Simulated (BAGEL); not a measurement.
**C2H7AlO (SMILES [CH3][Al]([CH3])[OH]) at HF/3-21G (density fitting with cc-pvqz-jkfit)**

What is the vertical ionisation energy of C2H7AlO at HF/3-21G (density fitting with cc-pvqz-jkfit)? 

Program for the calculation: BAGEL 1.2.2.

4 further runs of the same task are left out: 2 that didn't finish, 2 set aside as unsound or not needed.

**1. The structure to begin with**

C2H7AlO has 11 atoms, charge 0, and is taken as a singlet. As SMILES, `[CH3][Al]([CH3])[OH]`. The coordinates come from a PBE0-D4/def2-TZVP relaxation.

Bond lengths: C1–Al2 1.945 Å, Al2–C3 1.954 Å, Al2–O4 1.705 Å, C1–H5 1.095 Å, C1–H6 1.095 Å, C1–H7 1.092 Å, C3–H8 1.096 Å, C3–H9 1.094 Å, C3–H10 1.094 Å, O4–H11 0.955 Å. Some angles: C1–Al2–C3 124.1°, C1–Al2–O4 115.8°, C3–Al2–O4 120.1°, Al2–C1–H5 111.5°, Al2–C1–H6 111.0°, Al2–C1–H7 111.9°, Al2–C3–H8 110.5°, Al2–C3–H9 112.7°, Al2–C3–H10 111.9°, Al2–O4–H11 123.0°.

**2. The energy at HF/3-21G (density fitting with cc-pvqz-jkfit)**

input.json reads:

```json
{ "bagel" : [

{
  "title" : "molecule",
  "basis" : "3-21g",
  "df_basis" : "cc-pvqz-jkfit",
  "angstrom" : true,
  "geometry" : [
    { "atom" : "C", "xyz" : [   -0.015900,    1.513700,   -1.055700 ] },
    { "atom" : "Al", "xyz" : [   -0.229400,   -0.242300,   -0.246600 ] },
    { "atom" : "C", "xyz" : [    0.537500,   -0.754200,    1.475800 ] },
    { "atom" : "O", "xyz" : [   -1.135900,   -1.369900,   -1.148400 ] },
    { "atom" : "H", "xyz" : [    1.037800,    1.807200,   -1.105000 ] },
    { "atom" : "H", "xyz" : [   -0.523000,    2.283700,   -0.464200 ] },
    { "atom" : "H", "xyz" : [   -0.425500,    1.548200,   -2.067700 ] },
    { "atom" : "H", "xyz" : [    1.530400,   -1.197100,    1.337200 ] },
    { "atom" : "H", "xyz" : [   -0.068800,   -1.495100,    2.004500 ] },
    { "atom" : "H", "xyz" : [    0.667000,    0.108000,    2.136200 ] },
    { "atom" : "H", "xyz" : [   -1.308600,   -2.259500,   -0.845500 ] }
  ]
},
{
  "title" : "hf",
  "charge" : 0
},
{
  "title" : "print",
  "file" : "orbitals.molden",
  "orbitals" : true
}

]}
```

On the command line:

```bash
$ BAGEL_NUM_THREADS=1 BAGEL input.json > input.out
```

Log:

```text
* using 1 threads per process

  ===============================================================
  ===============================================================

  *** Geometry ***

  { "atom" : "C", "xyz" : [     -0.030047,      2.860478,     -1.994984 ] },
  { "atom" : "Al", "xyz" : [     -0.433503,     -0.457881,     -0.466006 ] },
  { "atom" : "C", "xyz" : [      1.015728,     -1.425231,      2.788858 ] },
  { "atom" : "O", "xyz" : [     -2.146540,     -2.588736,     -2.170161 ] },
  { "atom" : "H", "xyz" : [      1.961158,      3.415113,     -2.088147 ] },
  { "atom" : "H", "xyz" : [     -0.988327,      4.315568,     -0.877211 ] },
  { "atom" : "H", "xyz" : [     -0.804078,      2.925674,     -3.907387 ] },
  { "atom" : "H", "xyz" : [      2.892037,     -2.262191,      2.526942 ] },
  { "atom" : "H", "xyz" : [     -0.130013,     -2.825330,      3.787956 ] },
  { "atom" : "H", "xyz" : [      1.260447,      0.204090,      4.036833 ] },
  { "atom" : "H", "xyz" : [     -2.472896,     -4.269836,     -1.597763 ] },

  Number of auxiliary basis functions:      823

  Since a DF basis is specified, we compute 2- and 3-index integrals:
    o Being stored without compression. Storage requirement is 0.019 GB

  Number of basis functions:       54
  Number of electrons      :       40

    * METHOD: MOLECULE                             0.75

  *** RHF ***

  === Nuclear Repulsion ===
   154.6090696765

      * DIIS with orbital gradients will be used.

  === RHF iteration (3-21g) ===
      0       -394.31055899          0.02956653           0.10
      1       -394.44526819          0.01580292           0.10
      2       -394.49292519          0.00197044           0.10
      3       -394.49399440          0.00060295           0.10
      4       -394.49409232          0.00006067           0.11
      5       -394.49409515          0.00001171           0.10
      6       -394.49409525          0.00000267           0.10
      7       -394.49409526          0.00000064           0.10
      8       -394.49409526          0.00000023           0.09
      9       -394.49409526          0.00000007           0.10
     10       -394.49409526          0.00000003           0.10
     11       -394.49409526          0.00000001           0.10
    * SCF iteration converged.

    * Permanent dipole moment:
           (   -0.208187,     0.320246,    -0.607720) a.u.

    * METHOD: HF                                   1.40

    * METHOD: PRINT                                0.01

  ===============================================================
```

It took 2.3 s on 1 thread of Arm Neoverse V1, shared host; peak memory 0.12 GiB.

**3. The doublet cation, same level**

input.json reads:

```json
{ "bagel": [

{
  "title": "molecule",
  "basis": "3-21g",
  "df_basis": "cc-pvqz-jkfit",
  "angstrom": true,
  "geometry": [
    { "atom": "C", "xyz": [      -0.015900,       1.513700,      -1.055700 ] },
    { "atom": "Al", "xyz": [      -0.229400,      -0.242300,      -0.246600 ] },
    { "atom": "C", "xyz": [       0.537500,      -0.754200,       1.475800 ] },
    { "atom": "O", "xyz": [      -1.135900,      -1.369900,      -1.148400 ] },
    { "atom": "H", "xyz": [       1.037800,       1.807200,      -1.105000 ] },
    { "atom": "H", "xyz": [      -0.523000,       2.283700,      -0.464200 ] },
    { "atom": "H", "xyz": [      -0.425500,       1.548200,      -2.067700 ] },
    { "atom": "H", "xyz": [       1.530400,      -1.197100,       1.337200 ] },
    { "atom": "H", "xyz": [      -0.068800,      -1.495100,       2.004500 ] },
    { "atom": "H", "xyz": [       0.667000,       0.108000,       2.136200 ] },
    { "atom": "H", "xyz": [      -1.308600,      -2.259500,      -0.845500 ] }
  ]
},

{ "title": "uhf", "charge": 1, "nopen": 1 },

{ "title": "print", "file": "orbitals.molden", "orbitals": true }

]}
```

On the command line:

```bash
$ BAGEL_NUM_THREADS=1 BAGEL input.json > input.out
```

Log:

```text
* using 1 threads per process

  ===============================================================
  ===============================================================

  *** Geometry ***

  { "atom" : "C", "xyz" : [     -0.030047,      2.860478,     -1.994984 ] },
  { "atom" : "Al", "xyz" : [     -0.433503,     -0.457881,     -0.466006 ] },
  { "atom" : "C", "xyz" : [      1.015728,     -1.425231,      2.788858 ] },
  { "atom" : "O", "xyz" : [     -2.146540,     -2.588736,     -2.170161 ] },
  { "atom" : "H", "xyz" : [      1.961158,      3.415113,     -2.088147 ] },
  { "atom" : "H", "xyz" : [     -0.988327,      4.315568,     -0.877211 ] },
  { "atom" : "H", "xyz" : [     -0.804078,      2.925674,     -3.907387 ] },
  { "atom" : "H", "xyz" : [      2.892037,     -2.262191,      2.526942 ] },
  { "atom" : "H", "xyz" : [     -0.130013,     -2.825330,      3.787956 ] },
  { "atom" : "H", "xyz" : [      1.260447,      0.204090,      4.036833 ] },
  { "atom" : "H", "xyz" : [     -2.472896,     -4.269836,     -1.597763 ] },

  Number of auxiliary basis functions:      823

  Since a DF basis is specified, we compute 2- and 3-index integrals:
    o Being stored without compression. Storage requirement is 0.019 GB

  Number of basis functions:       54
  Number of electrons      :       40

    * METHOD: MOLECULE                             0.75

  *** Open-shell HF ***

  === Nuclear Repulsion ===
   154.6090696765

      * DIIS with orbital gradients will be used.

  === UHF iteration (3-21g) ===
      0       -393.98270240          0.05202946           0.19
      1       -394.08477590          0.03610151           0.19
      2       -394.11917097          0.02521537           0.19
      3       -394.14811326          0.00105528           0.19
      4       -394.14873316          0.00039226           0.19
      5       -394.14890780          0.00022988           0.19
      6       -394.14899674          0.00013396           0.20
      7       -394.14902256          0.00010004           0.20
      8       -394.14903365          0.00008596           0.19
      9       -394.14904745          0.00006609           0.20
     10       -394.14905623          0.00004290           0.20
     11       -394.14906099          0.00001890           0.20
     12       -394.14906185          0.00000930           0.20
     13       -394.14906198          0.00000432           0.19
     14       -394.14906202          0.00000263           0.19
     15       -394.14906203          0.00000146           0.19
     16       -394.14906203          0.00000102           0.19
     17       -394.14906204          0.00000052           0.20
     18       -394.14906204          0.00000032           0.20
     19       -394.14906204          0.00000022           0.19
     20       -394.14906204          0.00000009           0.20
     21       -394.14906204          0.00000004           0.20
     22       -394.14906204          0.00000002           0.20
     23       -394.14906204          0.00000001           0.20
     24       -394.14906204          0.00000001           0.20
    * SCF iteration converged.

    * S^2 (UHF) is 0.8109

    * Permanent dipole moment:
           (   -0.772968,    -0.566265,    -1.028885) a.u.

    * METHOD: UHF                                  5.10

    * METHOD: PRINT                                0.01

  ===============================================================
```

Run time: 6 s. Hardware: 1 thread of Arm Neoverse V1, shared host; peak memory 0.12 GiB.

**4. Results**

At HF/3-21G (density fitting with cc-pvqz-jkfit):

| quantity | value |
| --- | --- |
| singlet C2H7AlO: total energy | -394.49410 Eh |
| singlet C2H7AlO: dipole moment | 1.82 D |
| singlet C2H7AlO: HOMO energy | -10.57 eV |
| singlet C2H7AlO: LUMO energy | 3.04 eV |
| singlet C2H7AlO: HOMO–LUMO gap | 13.61 eV |
| doublet cation: total energy | -394.14906 Eh |
| doublet cation: ⟨S²⟩ | 0.811 |
| vertical ionisation energy (to the doublet cation) | 9.389 eV |

**Reading.** Removing an electron at fixed nuclei costs 9.39 eV (217 kcal/mol). The negative HOMO energy of the first species, 10.57 eV, lies 1.18 eV above that difference.
